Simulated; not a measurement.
**LiZrPd2: one candidate structure**

Aim: relax LiZrPd2 from this start, LiVS2 type (P-3m1, No. 164), and see where it ends.

Program: an electronic-structure code. Level of theory: DFT PBE, scalar-relativistic, plane waves, PAW. These are calculated values, not measurements.

### 1 The structure to begin with

Symmetry: P-3m1, No. 164, trigonal system. The conventional cell has a = 3.382 Å, b = 3.382 Å, c = 6.141 Å, α = 90.00°, β = 90.00°, γ = 120.00°. Li (site symmetry -3m) has 6 Pd at 2.54 Å in its first shell of neighbours. Zr (site symmetry -3m) has 6 Pd at 2.43 Å in its first shell of neighbours. Pd (site symmetry 3m) has 3 Zr at 2.43 Å and 3 Li at 2.54 Å in its first shell of neighbours.

Coordinates:

```xyz
4
Lattice="3.3818 0.0000 0.0000 -1.6909 2.9287 0.0000 0.0000 0.0000 6.1408" Properties=species:S:1:pos:R:3 pbc="T T T"
Li    0.0000    0.0000    3.0704
Zr    0.0000    0.0000    0.0000
Pd    0.0000    1.9525    1.4431
Pd    1.6909    0.9762    4.6977
```

### 2 Probe: one point at the start

Contents of input.yaml:

```yaml
crystal:
  lattice:
    - [3.3817845871, 0.0, 0.0]
    - [-1.6908922936, 2.9287113626, 0.0]
    - [0.0, 0.0, 6.1407923755]
  atoms:
    - { symbol: Li, position: [0.0, 0.0, 0.5] }
    - { symbol: Zr, position: [0.0, 0.0, 0.0] }
    - { symbol: Pd, position: [0.3333333333, 0.6666666667, 0.235] }
    - { symbol: Pd, position: [0.6666666667, 0.3333333333, 0.765] }
basis:
  ecutwfc: 420
kpoints:
  mp_grid: { grid: [6, 6, 4] }
hamiltonian:
  xc: pbe
scf:
  occupations: { method: gaussian, width: 0.1 }
  lower_state_search: "off"
output:
  forces: true
  stress: true
  eigenvalues: true
```

Command:

```console
$ dft run input.yaml --threads 1 --pin off --max-ram 2560MiB --backend cpu --events-out ev --progress --plain --runs-dir out
```

The program printed (excerpt; [...] marks lines left out):

```text
[...]
SCF converged after 8 iterations
Free energy (F): -18333.721372 eV
[...]
E sigma→0 (E₀):  -18333.715782 eV
Entropy (-TS):   -0.011180 eV (-2.795 meV/atom)
Fermi energy:    16.540554 eV
[...]
--- Forces (eV/Å), atoms counted from 1 ---
  atom   1  Li     0.00000000     0.00000000     0.00000000
  atom   2  Zr    -0.00000000    -0.00000000     0.00000000
  atom   3  Pd     0.00000000    -0.00000000     4.50612275
  atom   4  Pd    -0.00000000     0.00000000    -4.50612275
[...]
--- Stress (GPa, compression-positive) ---
       32.429150       0.000000       0.000000
        0.000000      32.429150      -0.000000
        0.000000      -0.000000      45.838126
  P = ⅓ Tr σ = 36.8988 GPa (368.988 kbar)
--- Band table (eV; the first three rows and the last of 24) ---
[...]
```

Run time: 2.1 s. Hardware: 1 thread of Arm Neoverse V2, shared host; peak memory 0.35 GiB.

Read-out: pressure 36.9 GPa, largest force 4.51 eV/Å, gap on this mesh none (metal). Stress or forces are large, so a loose relaxation on a coarse mesh comes first.

### 3 Rough relaxation on the coarse mesh

input.yaml: that of step 2 with these lines changed.

```diff
@@ -23 +23,6 @@
   eigenvalues: true
+relax:
+  adjacent_minimum: "off"
+  f_tol: 0.04
+  max_steps: 70
+  cell: { stress_tol: 0.4 }
```

Command:

```console
$ dft run input.yaml --threads 1 --pin off --max-ram 2560MiB --backend cpu --events-out ev --progress --plain --runs-dir out
```

The program printed:

```text
Warning: RAYON_NUM_THREADS=1 ignored (pool sized by the plan → 1); use --threads N
Engine: dft, aarch64-unknown-linux-gnu
Pseudopotentials: kind: paw
Pseudopotential: Li, paw, valence charge 3, recommended cutoff 420 eV (normal), Li.paw
Pseudopotential: Zr, paw, valence charge 12, recommended cutoff 420 eV (normal), Zr.paw
Pseudopotential: Pd, paw, valence charge 18, recommended cutoff 420 eV (normal), Pd.paw
Functional definition: PBE
  parameter kappa = 0.804
  parameter beta = 0.06672455060314922
  exchange = pbe_x(kappa = kappa, mu = beta*pi^2/3)
  correlation = pbe_c(beta = beta)
Crystal: 4 atoms, lattice volume = 60.820 Å³
Basis set: ecut = 420 eV, 1185 PW (Γ), exchange–correlation on 48×48×90 points (8 copies of the dense FFT grid, shifted against one another)
Bands: 31, of which v1, the nominal top of the filled ones, is band 26 counted from 1 (25 counted from 0)
Symmetry: 12 space group operations
Space group: P-3m1 (ITA 164), of the structure as read, at distance tolerance 3.9e-5 Å
k-points: 24 of 144
Non-local potential: Li, projectors of the file, l = 0: 3, l = 1: 2, l = 2: 1
Non-local potential: Zr, projectors of the file, l = 0: 3, l = 1: 2, l = 2: 2, l = 3: 2
Non-local potential: Pd, projectors of the file, l = 0: 2, l = 1: 2, l = 2: 2, l = 3: 1
PAW form: soft (Blöchl's): semilocal exchange-correlation on the pseudo side does not see the compensation charge
PAW one-centre angular grid: Li, 110 points (default); XC on 64 Gauss nodes
PAW one-centre angular grid: Zr, 590 points (default); XC on 64 Gauss nodes
PAW one-centre angular grid: Pd, 590 points (default); XC on 64 Gauss nodes
Initial density: superposition of atomic densities (neutral atoms: chi_scale 0, normalization atom), corrected by the library's trained network
Initial wavefunctions: pseudopotential atomic-orbital guess
Functional: x = pbe(κ = 0.804, μ = 0.2195149727645171), c = pbe(β = 0.06672455060314922)
SCF iter   1: F=—  HF=-18333.727707 eV  |F-HF|=—  |Δ(HF+E_count)|=         —  Δρ=5.02e-3  dr2=5.38e-2  ethr=1.77e-3  ⟨swp⟩=5.1  Hψ=2779  notcnv=0
preconditioner: auto → Kerker (q_TF=auto, 2.649 Å⁻¹)  [metal: Δε(μ)=0.020 eV  Ē_g=6.427 eV  σ=0.100 eV  W_gap=0.11  n_scr=22 (ndim 8)  ℏωp=23.8 eV  f_vac=0.000  D(μ)=2.20/eV (n_scr^D=22)]
SCF iter   2: F=—  HF=-18333.723589 eV  |F-HF|=—  |Δ(HF+E_count)|=   4.12e-3  Δρ=2.56e-3  dr2=1.47e-2  ethr=1.06e-4  ⟨swp⟩=1.0  Hψ=936  notcnv=0
SCF iter   3: F=—  HF=-18333.721686 eV  |F-HF|=—  |Δ(HF+E_count)|=   1.90e-3  Δρ=1.11e-3  dr2=1.96e-3  ethr=2.88e-5  ⟨swp⟩=2.2  Hψ=917  notcnv=0
SCF iter   4: F=—  HF=-18333.721423 eV  |F-HF|=—  |Δ(HF+E_count)|=   2.63e-4  Δρ=3.70e-4  dr2=1.32e-4  ethr=3.84e-6  ⟨swp⟩=2.1  Hψ=948  notcnv=0  defer=2
SCF iter   5: F=—  HF=-18333.721391 eV  |F-HF|=—  |Δ(HF+E_count)|=   3.13e-5  Δρ=1.32e-4  dr2=2.47e-5  ethr=2.58e-7  ⟨swp⟩=2.1  Hψ=1025  notcnv=0
SCF iter   6: F=—  HF=-18333.721372 eV  |F-HF|=—  |Δ(HF+E_count)|=   1.89e-5  Δρ=4.24e-5  dr2=1.52e-6  ethr=4.84e-8  ⟨swp⟩=2.1  Hψ=956  notcnv=0
SCF iter   7: F=—  HF=-18333.721372 eV  |F-HF|=—  |Δ(HF+E_count)|=   1.72e-7  Δρ=1.27e-5  dr2=1.15e-7  ethr=2.98e-9  ⟨swp⟩=2.0  Hψ=974  notcnv=0
SCF iter   8: F=-18333.721372 eV  HF=-18333.721372 eV  |F-HF|=2.60e-9  |Δ(HF+E_count)|=   6.77e-9  Δρ=3.74e-6  dr2=5.80e-9  ethr=1.96e-10  ⟨swp⟩=7.0  Hψ=2857  notcnv=0
SCF 1 converged in 8 iterations: F = -18333.721372 eV  dr2 = 5.80e-9
relax step   1: F+E_penalty+E_count = -18333.72137225 eV  Δ(F+E_penalty+E_count) = +0.000e0 eV  max|allowed force component| = 4.506e0 eV/Å  Δτ_max = 0.0000 Å  P = +36.899 GPa  Ω = 60.820 Å³  (8 SCF iters, dr2 threshold 1.00e-7 eV, accepted)
Crystal: 4 atoms, lattice volume = 67.746 Å³
Basis set: ecut = 420 eV, 1323 PW (Γ), exchange–correlation on 48×48×90 points (8 copies of the dense FFT grid, shifted against one another)
Initial density: handed on by an earlier stage of this run
Initial wavefunctions: those handed on with the density
iter 1 solved again at ethr=2.30e-3 eV; its pass at ethr=3.10e-3 eV (dr2=1.17e0 eV) is discarded
SCF iter   1: F=—  HF=-18335.780857 eV  |F-HF|=—  |Δ(HF+E_count)|=         —  Δρ=3.81e-2  dr2=1.19e0  ethr=2.30e-3  ⟨swp⟩=1.0  Hψ=3481  notcnv=0
preconditioner: auto → Kerker (q_TF=auto, 2.602 Å⁻¹)  [metal: Δε(μ)=0.070 eV  Ē_g=5.888 eV  σ=0.100 eV  W_gap=0.34  n_scr=22 (ndim 8)  ℏωp=22.6 eV  f_vac=0.000  D(μ)=2.01/eV (n_scr^D=22)]
SCF iter   2: F=—  HF=-18335.537397 eV  |F-HF|=—  |Δ(HF+E_count)|=   2.43e-1  Δρ=1.95e-2  dr2=1.96e-1  ethr=2.30e-3  ⟨swp⟩=2.0  Hψ=1077  notcnv=0
preconditioner: auto → Resta (q_TF=auto, 2.602 Å⁻¹)  ε∞=17.3  [insulator: Δε(μ)=0.122 eV  Ē_g=5.584 eV  σ=0.100 eV  W_gap=0.55  n_scr=22 (ndim 8)  ℏωp=22.6 eV  f_vac=0.000  D(μ)=1.93/eV (n_scr^D=10)  ε∞_Penn≈17.3]
SCF iter   3: F=—  HF=-18335.490070 eV  |F-HF|=—  |Δ(HF+E_count)|=   4.73e-2  Δρ=7.78e-3  dr2=3.24e-2  ethr=3.85e-4  ⟨swp⟩=3.0  Hψ=1317  notcnv=0  defer=14
SCF iter   4: F=—  HF=-18335.481064 eV  |F-HF|=—  |Δ(HF+E_count)|=   9.01e-3  Δρ=9.41e-4  dr2=4.74e-4  ethr=6.35e-5  ⟨swp⟩=2.0  Hψ=1031  notcnv=0  defer=14
SCF iter   5: F=—  HF=-18335.481080 eV  |F-HF|=—  |Δ(HF+E_count)|=   1.57e-5  Δρ=2.07e-4  dr2=3.78e-5  ethr=9.29e-7  ⟨swp⟩=2.4  Hψ=1307  notcnv=0  defer=14
SCF iter   6: F=—  HF=-18335.481062 eV  |F-HF|=—  |Δ(HF+E_count)|=   1.78e-5  Δρ=4.74e-5  dr2=2.30e-6  ethr=7.41e-8  ⟨swp⟩=2.1  Hψ=950  notcnv=0  defer=14
SCF iter   7: F=-18335.481062 eV  HF=-18335.481062 eV  |F-HF|=5.32e-8  |Δ(HF+E_count)|=   1.03e-7  Δρ=1.44e-5  dr2=1.71e-7  ethr=7.84e-10  ⟨swp⟩=7.4  Hψ=3023  notcnv=0
SCF 2 converged in 7 iterations: F = -18335.481062 eV  dr2 = 1.71e-7
relax step   2: F+E_penalty+E_count = -18335.48106208 eV  Δ(F+E_penalty+E_count) = -1.760e0 eV  max|allowed force component| = 1.084e0 eV/Å  Δτ_max = 0.1460 Å  P = +8.897 GPa  Ω = 67.746 Å³  energy of the carried Pulay correction = -3.201e-3 eV  (7 SCF iters, dr2 threshold 4.00e-7 eV, accepted)
Crystal: 4 atoms, lattice volume = 69.757 Å³
Basis set: ecut = 420 eV, 1361 PW (Γ), exchange–correlation on 48×48×90 points (8 copies of the dense FFT grid, shifted against one another)
iter 1 solved again at ethr=2.76e-4 eV; its pass at ethr=3.10e-3 eV (dr2=1.41e-1 eV) is discarded
SCF iter   1: F=—  HF=-18335.722633 eV  |F-HF|=—  |Δ(HF+E_count)|=         —  Δρ=1.27e-2  dr2=1.40e-1  ethr=2.76e-4  ⟨swp⟩=1.0  Hψ=3454  notcnv=0
preconditioner: auto → Resta (q_TF=auto, 2.590 Å⁻¹)  ε∞=18.5  [insulator: Δε(μ)=0.101 eV  Ē_g=5.315 eV  σ=0.100 eV  W_gap=0.50  n_scr=22 (ndim 8)  ℏωp=22.2 eV  f_vac=0.000  D(μ)=2.99/eV (n_scr^D=22)  ε∞_Penn≈18.5]
SCF iter   2: F=—  HF=-18335.700865 eV  |F-HF|=—  |Δ(HF+E_count)|=   2.18e-2  Δρ=6.81e-3  dr2=3.99e-2  ethr=2.75e-4  ⟨swp⟩=1.0  Hψ=744  notcnv=0
preconditioner: auto → Kerker (q_TF=auto, 2.590 Å⁻¹)  [metal: Δε(μ)=0.085 eV  Ē_g=5.258 eV  σ=0.100 eV  W_gap=0.44  n_scr=22 (ndim 8)  ℏωp=22.2 eV  f_vac=0.000  D(μ)=2.98/eV (n_scr^D=22)]
SCF iter   3: F=—  HF=-18335.692018 eV  |F-HF|=—  |Δ(HF+E_count)|=   8.85e-3  Δρ=9.13e-4  dr2=1.33e-3  ethr=7.82e-5  ⟨swp⟩=2.0  Hψ=1001  notcnv=0
SCF iter   4: F=—  HF=-18335.691926 eV  |F-HF|=—  |Δ(HF+E_count)|=   9.20e-5  Δρ=2.78e-4  dr2=9.41e-5  ethr=2.61e-6  ⟨swp⟩=1.8  Hψ=825  notcnv=0
SCF iter   5: F=—  HF=-18335.691915 eV  |F-HF|=—  |Δ(HF+E_count)|=   1.02e-5  Δρ=6.73e-5  dr2=2.74e-6  ethr=1.85e-7  ⟨swp⟩=2.4  Hψ=1010  notcnv=0
SCF iter   6: F=-18335.691915 eV  HF=-18335.691915 eV  |F-HF|=4.82e-8  |Δ(HF+E_count)|=   5.57e-9  Δρ=1.91e-5  dr2=1.55e-7  ethr=7.84e-10  ⟨swp⟩=5.2  Hψ=3091  notcnv=0
SCF 3 converged in 6 iterations: F = -18335.691915 eV  dr2 = 1.55e-7
relax step   3: F+E_penalty+E_count = -18335.69191534 eV  Δ(F+E_penalty+E_count) = -2.109e-1 eV  max|allowed force component| = 1.541e-1 eV/Å  Δτ_max = 0.0442 Å  P = +2.778 GPa  Ω = 69.757 Å³  energy of the carried Pulay correction = -4.068e-3 eV  (6 SCF iters, dr2 threshold 4.00e-7 eV, accepted)
[... 12 lines left out ...]
relax step   4: F+E_penalty+E_count = -18335.73747777 eV  Δ(F+E_penalty+E_count) = -4.556e-2 eV  max|allowed force component| = 9.649e-2 eV/Å  Δτ_max = 0.0185 Å  P = -0.224 GPa  Ω = 71.636 Å³  energy of the carried Pulay correction = -4.853e-3 eV  (7 SCF iters, dr2 threshold 4.00e-7 eV, accepted)
[... 11 lines left out ...]
relax step   5: F+E_penalty+E_count = -18335.74626319 eV  Δ(F+E_penalty+E_count) = -8.785e-3 eV  max|allowed force component| = 1.014e-1 eV/Å  Δτ_max = 0.0222 Å  P = -0.770 GPa  Ω = 71.789 Å³  energy of the carried Pulay correction = -4.916e-3 eV  (6 SCF iters, dr2 threshold 4.00e-7 eV, accepted)
[... 12 lines left out ...]
relax step   6: F+E_penalty+E_count = -18335.74823376 eV  Δ(F+E_penalty+E_count) = -1.971e-3 eV  max|allowed force component| = 1.757e-2 eV/Å  Δτ_max = 0.0049 Å  P = -0.232 GPa  Ω = 71.753 Å³  energy of the carried Pulay correction = -4.901e-3 eV  (6 SCF iters, dr2 threshold 4.00e-7 eV, accepted)
[... 11 lines left out ...]
relax step   7: F+E_penalty+E_count = -18335.78060653 eV  Δ(F+E_penalty+E_count) = -3.237e-2 eV  max|allowed force component| = 1.727e-2 eV/Å  Δτ_max = 0.0000 Å  P = +0.568 GPa  Ω = 71.753 Å³  stress off target by 1.86e0 GPa  SCF on the basis re-selected at this cell (its energy is not comparable with the rows above)  (6 SCF iters)
[... 14 lines left out ...]
relax step   8: F+E_penalty+E_count = -18335.79755246 eV  Δ(F+E_penalty+E_count) = -1.695e-2 eV  max|allowed force component| = 2.166e-2 eV/Å  Δτ_max = 0.0233 Å  P = +0.157 GPa  Ω = 72.379 Å³  energy of the carried Pulay correction = -1.868e-4 eV  (7 SCF iters, dr2 threshold 4.00e-7 eV, accepted)
[... 11 lines left out ...]
relax step   9: F+E_penalty+E_count = -18335.80029210 eV  Δ(F+E_penalty+E_count) = -2.740e-3 eV  max|allowed force component| = 1.501e-2 eV/Å  Δτ_max = 0.0191 Å  P = +0.094 GPa  Ω = 72.783 Å³  energy of the carried Pulay correction = -3.169e-4 eV  (7 SCF iters, dr2 threshold 4.00e-7 eV, accepted)
Basis set: ecut = 420 eV, 1453 PW (Γ), exchange–correlation on 48×48×108 points (8 copies of the dense FFT grid, shifted against one another)
iter 1 solved again at ethr=6.05e-8 eV; its pass at ethr=3.10e-3 eV (dr2=3.09e-5 eV) is discarded
SCF iter   1: F=—  HF=-18335.800454 eV  |F-HF|=—  |Δ(HF+E_count)|=         —  Δρ=2.03e-4  dr2=1.17e-6  ethr=6.05e-8  ⟨swp⟩=3.0  Hψ=4746  notcnv=0
preconditioner: auto → Kerker (q_TF=auto, 2.571 Å⁻¹)  [metal: Δε(μ)=0.089 eV  Ē_g=5.049 eV  σ=0.100 eV  W_gap=0.45  n_scr=24 (ndim 8)  ℏωp=21.8 eV  f_vac=0.000  D(μ)=0.98/eV (n_scr^D=2)]
SCF iter   2: F=—  HF=-18335.800549 eV  |F-HF|=—  |Δ(HF+E_count)|=   9.53e-5  Δρ=1.03e-4  dr2=2.76e-7  ethr=2.29e-9  ⟨swp⟩=2.0  Hψ=1009  notcnv=0
SCF iter   3: F=—  HF=-18335.800590 eV  |F-HF|=—  |Δ(HF+E_count)|=   4.11e-5  Δρ=4.55e-6  dr2=6.20e-9  ethr=5.42e-10  ⟨swp⟩=2.3  Hψ=1174  notcnv=0
iter 4 did not close the SCF: its close was put off for the readings that it lacked (scf_convergence_deferred on its scf_iter line)
SCF iter   4: F=-18335.800590 eV  HF=-18335.800590 eV  |F-HF|=3.60e-10  |Δ(HF+E_count)|=   5.21e-8  Δρ=1.09e-6  dr2=1.50e-9  ethr=1.22e-11  ⟨swp⟩=2.6  Hψ=1245  notcnv=0
iter 5 did not close the SCF: its close was put off for the readings that it lacked (scf_convergence_deferred on its scf_iter line)
SCF iter   5: F=-18335.800590 eV  HF=-18335.800590 eV  |F-HF|=2.18e-11  |Δ(HF+E_count)|=  1.49e-10  Δρ=4.08e-7  dr2=1.66e-10  ethr=2.94e-12  ⟨swp⟩=2.1  Hψ=1134  notcnv=0
SCF iter   6: F=-18335.800590 eV  HF=-18335.800590 eV  |F-HF|=7.28e-12  |Δ(HF+E_count)|=  6.55e-11  Δρ=1.15e-7  dr2=1.66e-11  ethr=1.00e-12  ⟨swp⟩=2.0  Hψ=2005  notcnv=0
SCF 10 converged in 6 iterations: F = -18335.800590 eV  dr2 = 1.66e-11
relax step  10: F+E_penalty+E_count = -18335.80059015 eV  Δ(F+E_penalty+E_count) = -2.980e-4 eV  max|allowed force component| = 1.466e-2 eV/Å  Δτ_max = 0.0000 Å  P = +0.088 GPa  Ω = 72.783 Å³  stress off target by 9.76e-2 GPa  SCF on the basis re-selected at this cell (its energy is not comparable with the rows above)  (6 SCF iters)
basis re-selected at this cell: Δ(F+E_penalty+E_count) = -2.980e-4 eV, ΔP = -0.006 GPa vs the last step (what re-selecting the basis moved, of the pressure what is left beyond the Pulay correction that the steps carried, after the strain that the cell walked since its last selection, with what the two solves' SCF thresholds leave and, on support functions, any second-order correction that the steps lacked; it is no measure of the basis error at this ecutwfc). The dense FFT grid was sized anew with the basis: this SCF ran on 24×24×54 points, the steps before it on 24×24×50, so part of this shift can come from that change (see relax.cell in the input reference). This SCF's stress stands 9.76e-2 GPa from its target on what of the cell is left free (relax.cell.stress_tol is 4.00e-1 GPa) and its largest allowed force component is 1.47e-2 eV/Å (relax.f_tol is 4.00e-2 eV/Å): within both
SCF converged after 6 iterations
Free energy (F): -18335.800590 eV
Harris-Foulkes:  -18335.800590 eV  (|F-HF|=7.28e-12)
Internal energy: -18335.795683 eV  (E = F + TS)
E sigma→0 (E₀):  -18335.798137 eV
Entropy (-TS):   -0.004907 eV (-1.227 meV/atom)
Fermi energy:    12.791869 eV
--- Per-component energies (eV) ---
  E_band       = -711.966239
  E_kinetic    = 1386.460812
  E_local      = -6020.828676  (includes V_loc(G=0)·N_el)
  E_nonlocal   = 479.679106
  E_hartree    = 2413.040311
  E_xc         = -510.258025
  E_vxc        = -628.470619  (∫ρ·V_xc dr)
  E_paw        = -10476.666492  (= ΣΔE_a)
  E_vpaw       = -754.887834  (= ΣTr[D̂ρ^β])
  E_aug_tail   = 0.000416  (compensation charges beyond the density's cutoff)
  E_ewald      = -5607.223135
  E_smearing   = -0.004907  (= −TS)
  E_closure    = 0.000000  (closes the sum)
  Σ components = -18335.800590   (vs F -18335.800590, Δ=0.00e0)
--- Forces (eV/Å), atoms counted from 1 ---
  atom   1  Li     0.00000000     0.00000000     0.00000000
  atom   2  Zr     0.00000000    -0.00000000     0.00000000
  atom   3  Pd     0.00000000    -0.00000000     0.01466005
  atom   4  Pd    -0.00000000     0.00000000    -0.01466005
  max |Σ_I F_I| component: 3.70e-17 eV/Å
--- Stress (GPa, compression-positive) ---
        0.097591       0.000000       0.000000
        0.000000       0.097591      -0.000000
        0.000000       0.000000       0.067959
  P = ⅓ Tr σ = 0.0877 GPa (0.877 kbar)
--- Band table (eV; the first three rows and the last of 24) ---
  k-point 0: bands = ["-71.6862", "-71.6861", "-37.5687", "-37.5356", "-37.3604", "-37.3604", "-37.3604", "-37.3604", "-36.2636", "-32.8877", "-14.3555", "-14.1070", "-14.1070", "6.9152", "8.3998", "8.5572", "9.4754", "9.4754", "9.7715", "9.7715", "9.9853", "9.9853", "10.3604", "10.3604", "10.6141", "10.8992", "14.3616", "14.3616", "14.7417", "16.3875", "16.3875"]
  k-point 1: bands = ["-71.6862", "-71.6861", "-37.5679", "-37.5364", "-37.3604", "-37.3604", "-37.3604", "-37.3604", "-36.2636", "-32.8877", "-14.3555", "-14.1070", "-14.1070", "7.0363", "8.3677", "8.4660", "9.4950", "9.4950", "9.7498", "9.7498", "9.7828", "9.9999", "9.9999", "10.3431", "10.3431", "12.0674", "14.3595", "14.3595", "14.7294", "16.4052", "16.4052"]
  k-point 2: bands = ["-71.6862", "-71.6861", "-37.5671", "-37.5372", "-37.3604", "-37.3604", "-37.3604", "-37.3604", "-36.2635", "-32.8877", "-14.3555", "-14.1070", "-14.1070", "7.2000", "8.2778", "8.3471", "9.4908", "9.5158", "9.5158", "9.7321", "9.7321", "10.0075", "10.0075", "10.3275", "10.3275", "12.8588", "14.3572", "14.3572", "14.7191", "16.0884", "16.4233"]
  k-point 23: bands = ["-71.6839", "-71.6839", "-37.5318", "-37.5318", "-37.4017", "-37.3854", "-37.3835", "-37.3835", "-36.2165", "-32.8831", "-14.4580", "-14.4580", "-14.2796", "9.1061", "9.1061", "9.2628", "9.5638", "9.5638", "9.7372", "9.7678", "9.8807", "9.8807", "10.1334", "12.6440", "12.6440", "13.3285", "13.3285", "14.7727", "15.9791", "15.9791", "16.4790"]
--- Relaxed structure (8 steps of the walk, 8 accepted, 2 SCFs on fresh bases) ---
  F+E_penalty+E_count = -18335.80059015 eV   max|allowed force component| = 1.466e-2 eV/Å   (the final SCF, on the basis selected at the relaxed cell)
  cell:  # Å, volume = 72.7828 Å³
    - [3.3444369530030027, 2.8548778005074514e-11, 1.9543284540048305e-32]
    - [-1.6722184765262251, 2.8963673626417488, -3.989622876301253e-17]
    - [7.140923799624739e-28, -8.365264687042604e-17, 7.513668658844361]
  atoms:
    - { symbol: Li, position: [-3.0814879110195774e-33, 0.0, 0.49999999999999994] }
    - { symbol: Zr, position: [-2.1067746387797728e-33, -4.5484220870477625e-34, -1.8008852088003873e-18] }
    - { symbol: Pd, position: [0.33333333333333337, 0.6666666666666669, 0.25164815599309376] }
    - { symbol: Pd, position: [0.666666666666667, 0.3333333333333333, 0.7483518440069062] }
```

Run time: 24 s. Hardware: 1 thread of Arm Neoverse V2, shared host; peak memory 0.38 GiB.

Step by step:

| step | energy from step 1 (eV/cell) | largest force component (eV/Å) | pressure (GPa) | volume (Å³) |
| --- | --- | --- | --- | --- |
| 1 | 0.0000 | 4.5061 | 36.90 | 60.82 |
| 2 | -1.7597 | 1.0841 | 8.90 | 67.75 |
| 3 | -1.9705 | 0.1541 | 2.78 | 69.76 |
| 4 | -2.0161 | 0.0965 | -0.22 | 71.64 |
| 5 | -2.0249 | 0.1014 | -0.77 | 71.79 |
| 6 | -2.0269 | 0.0176 | -0.23 | 71.75 |
| 7 | -2.0592 | 0.0173 | 0.57 | 71.75 |
| 8 | -2.0762 | 0.0217 | 0.16 | 72.38 |
| 9 | -2.0789 | 0.0150 | 0.09 | 72.78 |
| 10 | -2.0792 | 0.0147 | 0.09 | 72.78 |

Step 1 is the start. Steps 7, 10 each repeat the geometry before them on a plane-wave basis chosen anew, so the energy can jump there without any move.

|  | before | after | change |
| --- | --- | --- | --- |
| a (Å) | 3.382 | 3.344 | -1.1 % |
| b (Å) | 3.382 | 3.344 | -1.1 % |
| c (Å) | 6.141 | 7.514 | +22.4 % |
| volume (Å³/atom) | 15.21 | 18.20 | +19.7 % |
| shortest distance (Å) | 2.428 | 2.685 | +10.6 % |
| space group (0.01 Å) | P-3m1 | P-3m1 | same |

Forces and stress were held to the start's 12 operations: a distortion of lower symmetry was not tested.

[end of part 1 of 2]
